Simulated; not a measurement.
**MoH+ (singlet): inputs that go wrong at distance Mo1–H2 = 2.576 Å**

2 inputs are run for MoH+ (singlet) as typed; the log has to tell whether the result can be used and what must change.

Program: an electronic-structure code, Gaussian basis. Level of theory: the settings change from run to run. These are calculated values, not measurements.

62 further runs of the same task are left out: 41 for a known fault of the program, 19 that didn't finish, 2 set aside as unsound or not needed.

## 1. The system

The geometry derives from a PBE0/def2-TZVP stationary point (not a proven minimum). One bond is set to the value named and the two fragments are kept rigid. No spin-orbit coupling is included. Elements past krypton take def2 core potentials.

2 atoms, charge 1, spin multiplicity 1.

Atoms are counted from 1 here; the program's logs count them from 0.

No contacts short enough for the rule that draws bonds.

## 2. Input 1

File in.yaml:

```yaml
crystal:
  periodic: [false, false, false]
  atoms:
    - {symbol: Mo, position_ang: [0.000000, 0.000000, 0.000000]}
    - {symbol: H, position_ang: [0.000000, 0.000000, 2.576000]}
basis:
  gaussian: {orbitals: def2-SVP, fitting: {mean_field: def2-universal-jkfit}}
total_charge: 1
correlation: {active_space: {window: {electrons: 2, orbitals: 2}, places: [1, 2]}}
```

On the command line:

```bash
$ dft run in.yaml --threads 1 --pin off --events-out ev --progress --plain --max-ram 2393MiB
```

Output:

```text
Error: invalid value for `correlation.active_space`: name one of window, places and ras
```

Wall time 0.03 s (1 thread of Arm Neoverse V2, shared host).

What is wrong: The run was refused. The active space is defined twice. Fix: keep one definition.

## 3. Input 2

File in.yaml:

```yaml
crystal:
  periodic: [false, false, false]
  atoms:
    - {symbol: Mo, position_ang: [0.000000, 0.000000, 0.000000]}
    - {symbol: H, position_ang: [0.000000, 0.000000, 2.576000]}
basis:
  gaussian: {orbitals: def2-mTZVP}
total_charge: 1
correlation: {active_space: {window: {electrons: 2, orbitals: 2}, places: [1, 2]}}
```

The command is unchanged.

Output:

```text
Error: invalid value for `correlation.active_space`: name one of window, places and ras
```

Run time: 0.03 s. Hardware: 1 thread of Arm Neoverse V2, shared host.

What is wrong: The run was refused. The active space is defined twice. Cure: keep one definition.

## 4. How the runs ended

```
input                   level    ended                              cause    time
    1    CASSCF(2,2)/def2-SVP  refused  the active space is defined twice  0.03 s
    2  CASSCF(2,2)/def2-mTZVP  refused  the active space is defined twice  0.03 s
```

2 refused.
